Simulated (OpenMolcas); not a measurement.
# Os⁴⁺ among point charges: CASSCF and CASPT2 levels and susceptibility

Aim: the splitting of the states of Os⁴⁺ in the field of 6 point charges, its lowest levels with spin-orbit coupling and its magnetic susceptibility.

Program: OpenMolcas 26.06. Level of theory: state-averaged CASSCF and CASPT2, spin-orbit coupling by RASSI with atomic mean-field integrals. These are calculated values, not measurements, unless marked.

## 1. The atom as given

- Species: Os⁴⁺ (osmium, Z = 76, 72 electrons)
- Basis: ANO-RCC-VDZP [7s6p4d2f1g], 68 functions
- Scalar Hamiltonian: DKH2, point nucleus
- Inactive shells: 1s 2s 2p 3s 3p 3d 4s 4p 4d 4f 5s 5p
- Active space: 4 electrons in 5 orbitals (5d)
- Some configurations of this space: 5d4
- Orbitals: optimised for each spin and parity, averaged over all roots

Outer shells as boxes (Hund's rule):

5d4
```
5d [↑ ][↑ ][↑ ][↑ ][  ]
```

The ion sits among 6 point charges of -1.7 e arranged as a trigonal prism (D3h), 2.25 Å from the ion, with a polar angle of 39.8° against the regular 49.1°.

Each step is its own input file, run in one work folder so that later steps find the files of earlier ones. Labels, J, g values, rates, χT and fits are worked out afterwards by a script from the matrices that RASSI stores.

## 2. GATEWAY and SEWARD: basis and integrals

a.inp

```
&GATEWAY
Coord
1

Os 0.0 0.0 0.0
Basis=ANO-RCC-VDZP
Group=NoSym
NoMove
AngMom=0.0 0.0 0.0
AMFI
XField
6 Angstrom 0
1.439372 0.000000 1.729367 -1.700000
-0.719686 1.246532 1.729367 -1.700000
-0.719686 -1.246532 1.729367 -1.700000
1.439372 0.000000 -1.729367 -1.700000
-0.719686 1.246532 -1.729367 -1.700000
-0.719686 -1.246532 -1.729367 -1.700000
&SEWARD
```

Run with:

```bash
> OMP_NUM_THREADS=1 MOLCAS_MEM=1689 MOLCAS_PROJECT=a pymolcas a.inp > a.log
```

The log of the run:

```text
Basis set label: OS.ANO-RCC...7S6P4D2F1G.

      Electronic valence basis set:
      ------------------
      Associated Effective Charge  76.000000 au
      Associated Actual Charge     76.000000 au
      Nuclear Model: Point charge

      Shell  nPrim  nBasis  Cartesian Spherical Contaminant
         s      24       7        X
         p      21       6        X
         d      15       4                 X
         f      11       2                 X
         g       4       1                 X
                  Relativistic Douglas-Kroll-Hess integrals:
                    - DKH order of Hamiltonian: 2
                    - DKH order of Properties : 0
                  Atomic mean-field integrals
```

## 3. CASSCF: quintets, 5 roots

a.inp

```
&RASSCF
FileOrb=start.orb
Symmetry=1
Spin=5
nActEl=4 0 0
Inactive=34
Ras2=5
CIRoot=5 5 1
SDav=5
CIMx=300
Iter=120 100
PrWF=0.3
OrbListing=Nothing
MaxOrb=0
>>> COPY $Project.JobIph JOB001
```

Run with:

```bash
> OMP_NUM_THREADS=1 MOLCAS_MEM=1689 MOLCAS_PROJECT=a pymolcas a.inp > a.log
```

start.orb holds the contracted functions of the basis, ordered by shell, or the orbitals of the step before.

The log of the run, cut to the lines that bear on the results:

```text
[...]
      Number of active orbitals                  5
[...]
      Spin quantum number                      2.0
[...]
      Active orbitals                            5
[...]
      Number of CSFs                             5
      Number of root(s) required                 5
[...]
      Convergence after 10 iterations
[...]
      Natural orbitals and occupation numbers for root  1
      sym 1:   1.000000   1.000000   1.000000  -0.000000   1.000000
      Natural orbitals and occupation numbers for root  2
      sym 1:   1.000000  -0.000000   1.000000   1.000000   1.000000
      Natural orbitals and occupation numbers for root  3
      sym 1:   1.000000   1.000000   0.000000   1.000000   1.000000
::    RASSCF root number  1 Total energy: -17243.91411248
::    RASSCF root number  2 Total energy: -17243.91411246
::    RASSCF root number  3 Total energy: -17243.90581482
::    RASSCF root number  4 Total energy: -17243.85016554
::    RASSCF root number  5 Total energy: -17243.85016554
```

## 4. CASSCF: triplets, 45 roots

a.inp

```
&RASSCF
FileOrb=start.orb
Symmetry=1
Spin=3
nActEl=4 0 0
Inactive=34
Ras2=5
CIRoot=45 45 1
SDav=45
CIMx=300
Iter=120 100
PrWF=0.3
OrbListing=Nothing
MaxOrb=0
>>> COPY $Project.JobIph JOB002
```

Run with:

```bash
> OMP_NUM_THREADS=1 MOLCAS_MEM=1689 MOLCAS_PROJECT=a pymolcas a.inp > a.log
```

The log of the run, cut to the lines that bear on the results:

```text
[...]
      Number of active orbitals                  5
[...]
      Spin quantum number                      1.0
[...]
      Active orbitals                            5
[...]
      Number of CSFs                            45
      Number of root(s) required                45
[...]
      Convergence after  7 iterations
[...]
      Natural orbitals and occupation numbers for root  1
      sym 1:   0.959522   0.084821   0.998728   0.084953   1.871975
      Natural orbitals and occupation numbers for root  2
      sym 1:   1.871975   0.084953   0.998728   0.084821   0.959522
      Natural orbitals and occupation numbers for root  3
      sym 1:   1.303332   0.556965   0.279405   0.556966   1.303333
::    RASSCF root number  1 Total energy: -17243.85801943
::    RASSCF root number  2 Total energy: -17243.85801943
::    RASSCF root number  3 Total energy: -17243.84606000
[...]
::    RASSCF root number 27 Total energy: -17243.75989515
::    RASSCF root number 28 Total energy: -17243.75987641
::    RASSCF root number 29 Total energy: -17243.75919019
::    RASSCF root number 30 Total energy: -17243.75919019
```

## 5. Reference wave functions, singlets, 50 roots

a.inp

```
&RASSCF
FileOrb=start.orb
Symmetry=1
Spin=1
nActEl=4 0 0
Inactive=34
Ras2=5
CIRoot=50 50 1
SDav=50
CIMx=300
Iter=120 100
PrWF=0.3
OrbListing=Nothing
MaxOrb=0
>>> COPY $Project.JobIph JOB003
```

The log of the run, cut to the lines that bear on the results:

```text
[...]
      Number of active orbitals                  5
[...]
      Spin quantum number                      0.0
[...]
      Active orbitals                            5
[...]
      Number of CSFs                            50
      Number of root(s) required                50
[...]
      Convergence after  7 iterations
[...]
      Natural orbitals and occupation numbers for root  1
      sym 1:   0.140947   0.140947   0.890977   1.413564   1.413564
      Natural orbitals and occupation numbers for root  2
      sym 1:   0.078576   0.080045   1.844061   0.998656   0.998663
      Natural orbitals and occupation numbers for root  3
      sym 1:   0.080045   0.078576   1.844061   0.998734   0.998584
::    RASSCF root number  1 Total energy: -17243.81902789
::    RASSCF root number  2 Total energy: -17243.79909441
::    RASSCF root number  3 Total energy: -17243.79909440
[...]
::    RASSCF root number 27 Total energy: -17243.73937715
::    RASSCF root number 28 Total energy: -17243.70779848
::    RASSCF root number 29 Total energy: -17243.70779848
::    RASSCF root number 30 Total energy: -17243.70482739
```

## 6. State interaction with spin-orbit coupling

a.inp

```
&RASSI
NrOfJobIphs=3 5 45 50
1 2 3 4 5
1 2 3 4 5 6 7 8 9 10 11 12 13 14 15 16 17 18 19 20 21 22 23 24 25 26 27
28 29 30 31 32 33 34 35 36 37 38 39 40 41 42 43 44 45
1 2 3 4 5 6 7 8 9 10 11 12 13 14 15 16 17 18 19 20 21 22 23 24 25 26 27
28 29 30 31 32 33 34 35 36 37 38 39 40 41 42 43 44 45 46 47 48 49 50
IphNames
JOB001
JOB002
JOB003
EJob
SpinOrbit
DIPRint=1.0
SOCoupling=1000.0
Subsets=2
Property=9
'ANGMOM' 1 'ANGMOM' 2 'ANGMOM' 3 'MLTPL  1' 1 'MLTPL  1' 2 'MLTPL  1' 3
'AMFI' 1 'AMFI' 2 'AMFI' 3
SOProperty=3
'ANGMOM' 1 'ANGMOM' 2 'ANGMOM' 3
```

The log of the run:

```text
SPIN-FREE ENERGIES:
  (Shifted by EMIN (a.u.) =     -17243.9141124825)

 SF State       Relative EMIN(au)   Rel lowest level(eV)    D:o, cm**(-1)      L_eff

     1             0.0000000000        0.0000000000              0.0000         2.0
     2             0.0000000189        0.0000005146              0.0042         2.0
     3             0.0082976593        0.2257908131           1821.1257         1.9
     6             0.0560930542        1.5263697637          12311.0024         3.9
     7             0.0560930554        1.5263697975          12311.0027         3.9
     4             0.0639469449        1.7400850163          14034.7322         2.0
     5             0.0639469464        1.7400850590          14034.7325         2.0
     8             0.0680524839        1.8518024245          14935.7938         4.3
     9             0.0681056813        1.8532499980          14947.4693         4.3
    10             0.0722399326        1.9657487081          15854.8326         2.8
    11             0.0722399362        1.9657488061          15854.8334         2.8
    12             0.0806792936        2.1953954192          17707.0582         4.1
    13             0.0838660683        2.2821119775          18406.4744         5.0
    14             0.0838660683        2.2821119775          18406.4744         5.0
    15             0.0869767374        2.3667575950          19089.1874         4.1
    16             0.0869767495        2.3667579243          19089.1900         4.1
    17             0.0944296579        2.5695618946          20724.9144         4.7
    18             0.0944296579        2.5695618946          20724.9144         4.7
    51             0.0950845922        2.5873835640          20868.6558         3.5
    19             0.1030672153        2.8046018040          22620.6391         3.3
    20             0.1031786528        2.8076341742          22645.0968         1.9
    21             0.1032141961        2.8086013554          22652.8976         3.3
    22             0.1054206960        2.8686432781          23137.1684         2.9
    23             0.1054207068        2.8686435714          23137.1708         2.9
    25             0.1090578368        2.9676149206          23935.4285         3.5
    24             0.1090578368        2.9676149206          23935.4285         3.5
    52             0.1150180775        3.1298013321          25243.5502         5.5
    53             0.1150180775        3.1298013321          25243.5502         5.5
    26             0.1178814412        3.2077174278          25871.9859         3.5
    54             0.1180217293        3.2115348601          25902.7755         4.0
    55             0.1180217364        3.2115350540          25902.7771         4.0
    56             0.1186834044        3.2295399580          26047.9964         5.9
    57             0.1186834044        3.2295399580          26047.9964         5.9
    58             0.1189967851        3.2380674817          26116.7755         3.3
    59             0.1191069052        3.2410640008          26140.9441         3.3
    60             0.1226838853        3.3383985883          26926.0005         4.2
    61             0.1226838859        3.3383986044          26926.0006         4.2
    62             0.1285795899        3.4988288855          28219.9581         6.0
    63             0.1285796230        3.4988297855          28219.9654         6.0
    64             0.1319132715        3.5895429819          28951.6166         5.6
Eigenvalues of complex Hamiltonian:
   -----------------------------------
  (Shifted by EMIN (a.u.) =     -17243.9141124825)

 SO State       Relative EMIN(au)   Rel lowest level(eV)    D:o, cm**(-1)     J-value

     1            -0.0499671082        0.0000000000              0.0000         0.7
     2            -0.0370782508        0.3507236790           2828.7772         0.9
     3            -0.0370782428        0.3507238947           2828.7790         0.9
     4            -0.0215134780        0.7742627225           6244.8500         2.2
     5            -0.0196395676        0.8252544235           6656.1258         1.4
     6            -0.0196395676        0.8252544225           6656.1258         1.4
     7            -0.0173738717        0.8869071490           7153.3886         2.3
     8            -0.0173738622        0.8869074083           7153.3907         2.3
     9            -0.0114186348        1.0489574009           8460.4120         2.1
    10            -0.0114178328        1.0489792249           8460.5880         2.1
    11            -0.0018875260        1.3083120822          10552.2486         3.0
    12            -0.0018875260        1.3083120838          10552.2486         3.0
    13             0.0032647982        1.4485139666          11683.0530         3.5
    14             0.0041982931        1.4739156579          11887.9315         3.6
    15             0.0041982964        1.4739157482          11887.9322         3.6
    16             0.0238067225        2.0074882041          16191.4843         2.5
    17             0.0251829084        2.0449361303          16493.5222         2.4
    18             0.0251908130        2.0451512232          16495.2570         2.4
    19             0.0272548422        2.1013163206          16948.2591         2.6
    20             0.0272548432        2.1013163472          16948.2593         2.6
    21             0.0285061794        2.1353669396          17222.8959         2.2
    22             0.0337915759        2.2791899055          18382.9063         1.8
    23             0.0337915759        2.2791899061          18382.9063         1.8
    24             0.0409483001        2.4739342930          19953.6257         2.6
    25             0.0409483009        2.4739343147          19953.6259         2.6
    26             0.0459468361        2.6099513872          21050.6776         2.6
    27             0.0485701115        2.6813343464          21626.4200         2.7
    28             0.0485701126        2.6813343764          21626.4202         2.7
    29             0.0490159876        2.6934672525          21724.2785         2.7
    30             0.0490159908        2.6934673390          21724.2792         2.7
    31             0.0543141075        2.8376364385          22887.0814         2.5
    32             0.0543466701        2.8385225128          22894.2280         2.5
    33             0.0565422350        2.8982668788          23376.0989         2.8
    34             0.0565422351        2.8982668799          23376.0989         2.8
    35             0.0579602090        2.9368519150          23687.3082         3.6
    36             0.0579602144        2.9368520631          23687.3094         3.6
    37             0.0585521251        2.9529587733          23817.2187         2.7
    38             0.0598421608        2.9880624330          24100.3488         3.6
    39             0.0598421615        2.9880624527          24100.3490         3.6
    40             0.0601405192        2.9961811796          24165.8309         3.8
    41             0.0601563261        2.9966113063          24169.3002         3.8
Weights of the five most important spin-orbit-free states for each spin-orbit state.

 SO State  Total energy (au)           Spin-free states, spin, and weights
 -------------------------------------------------------------------------------------------------------
    1        -0.049967       1 2.0  0.2404    2 2.0  0.2404    3 2.0  0.2057   20 1.0  0.0679   22 1.0  0.0422
    2        -0.037078       1 2.0  0.4256    3 2.0  0.2690    2 2.0  0.1798   20 1.0  0.0384   22 1.0  0.0239
    3        -0.037078       2 2.0  0.4256    3 2.0  0.2690    1 2.0  0.1798   20 1.0  0.0384   23 1.0  0.0239
    4        -0.021513       1 2.0  0.3992    2 2.0  0.3992    4 2.0  0.0379    5 2.0  0.0379   22 1.0  0.0267
    5        -0.019640       3 2.0  0.3792    2 2.0  0.2332    1 2.0  0.2332    6 1.0  0.0381   11 1.0  0.0161
    6        -0.019640       3 2.0  0.3792    2 2.0  0.2332    1 2.0  0.2332    7 1.0  0.0381   11 1.0  0.0161
    7        -0.017374       1 2.0  0.6562    2 2.0  0.2293   11 1.0  0.0125    4 2.0  0.0124    5 2.0  0.0124
    8        -0.017374       2 2.0  0.6562    1 2.0  0.2293   10 1.0  0.0125    5 2.0  0.0124    4 2.0  0.0124
    9        -0.011419       2 2.0  0.3099    1 2.0  0.3099    6 1.0  0.1105    7 1.0  0.1105    8 1.0  0.0498
   10        -0.011418       2 2.0  0.3099    1 2.0  0.3099    7 1.0  0.1105    6 1.0  0.1105    9 1.0  0.0497
   11        -0.001888       3 2.0  0.3067    2 2.0  0.1888    1 2.0  0.1888   10 1.0  0.1134   11 1.0  0.1134
   12        -0.001888       3 2.0  0.3067    2 2.0  0.1888    1 2.0  0.1888   10 1.0  0.1134   11 1.0  0.1134
```

These steps: 26 s of run time, 1 thread of Arm Neoverse V2, shared host.

States without spin-orbit coupling:

| state | degeneracy | E (cm-1) | free-ion L (%) |
| --- | --- | --- | --- |
| 5E | 2 | 0 | D (100) |
| 5A1 | 1 | 1821 | D (100) |
| 3E | 2 | 12311 | G (41) |
| 5E | 2 | 14035 | D (100) |
| 3A1 | 1 | 14936 | G (46) |
| 3A2 | 1 | 14947 | G (46) |
| 3E | 2 | 15855 | F (31) |
| 3A2 | 1 | 17707 | H (60) |
| 3E | 2 | 18406 | H (100) |
| 3E | 2 | 19089 | H (53) |
| 3E | 2 | 20725 | H (70) |
| 1A1 | 1 | 20869 | G (73) |
| 3A2 | 1 | 22621 | F (88) |
| 3A2 | 1 | 22645 | P (64) |
| 3A1 | 1 | 22653 | F (88) |
| 3E | 2 | 23137 | P (51) |
| 3E | 2 | 23935 | F (58) |
| 1E | 2 | 25244 | I (76) |
| 3A1 | 1 | 25872 | G (71) |
| 1E | 2 | 25903 | G (87) |
| 1E | 2 | 26048 | I (100) |
| 1A1 | 1 | 26117 | F (70) |
| 1A2 | 1 | 26141 | F (70) |
| 1E | 2 | 26926 | I (35) |

With spin-orbit coupling:

```csv
E (cm-1),Degeneracy,Label,2S+1,g
0.0,1,A1,5,
2829,2,E,5,0.00 0.00 4.10
6245,1,A2,5,
6656,2,E,5,0.00 0.00 6.60
7153,2,E,5,0.00 0.00 3.86
8460,1,A2,5,
8461,1,A1,5,
10552,2,E,5,0.00 0.00 6.49
11683,1,A1,5,
11888,2,E,5,0.00 0.00 3.60
16191,1,A1,5,
16494,1,A2,3,
16495,1,A1,3,
16948,2,E,3,0.00 0.00 4.96
17223,1,A2,5,
18383,2,E,3,0.00 0.00 8.61
19954,2,E,5,0.00 0.00 0.66
21051,1,A1,5,
21626,2,E,5,0.00 0.00 3.70
21724,2,E,3,0.00 0.00 1.03
22887,1,A1,5,
22894,1,A2,5,
23376,2,E,3,0.00 0.00 9.95
23687,2,E,3,0.00 0.00 2.28
```

The table of states holds 24 of 66 computed; the rest, higher up, is left out. Labels of spin-orbit levels are those of the rotation subgroup (D3 for D3h). Principal g values are given for doublets only; a zero marks a field direction without first-order Zeeman splitting.

Powder χT (cm³ K/mol): 0.00 at 2 K, 0.00 at 5 K, 0.00 at 10 K, 0.01 at 20 K, 0.02 at 50 K, 0.04 at 100 K, 0.06 at 150 K, 0.08 at 200 K, 0.10 at 250 K, 0.11 at 300 K.

Orbitals of the lowest block (energies include the constant potential of the surroundings):

| shell | space | energy (hartree) | mean occupation | ⟨r²⟩ (bohr²) |
| --- | --- | --- | --- | --- |
| 1s | inactive | -2723.0574 | 2.000 | 0.000402 |
| 2s | inactive | -479.3403 | 2.000 | 0.00656 |
| 2p | inactive | -419.1664 | 6.000 | 0.00546 |
| 3s | inactive | -113.3901 | 2.000 | 0.0428 |
| 3p | inactive | -95.2916 | 6.000 | 0.0435 |
| 3d | inactive | -74.1384 | 10.000 | 0.0364 |
| 4s | inactive | -24.6284 | 2.000 | 0.211 |
| 4p | inactive | -18.5530 | 6.000 | 0.239 |
| 4d | inactive | -10.6781 | 10.000 | 0.277 |
| 4f | inactive | -1.9134 | 14.000 | 0.370 |
| 5s | inactive | -3.2420 | 2.000 | 1.16 |
| 5p | inactive | -1.5443 | 6.000 | 1.51 |
| 5d | RAS2 |  | 4.000 | 2.81 |

[end of part 1 of 2]
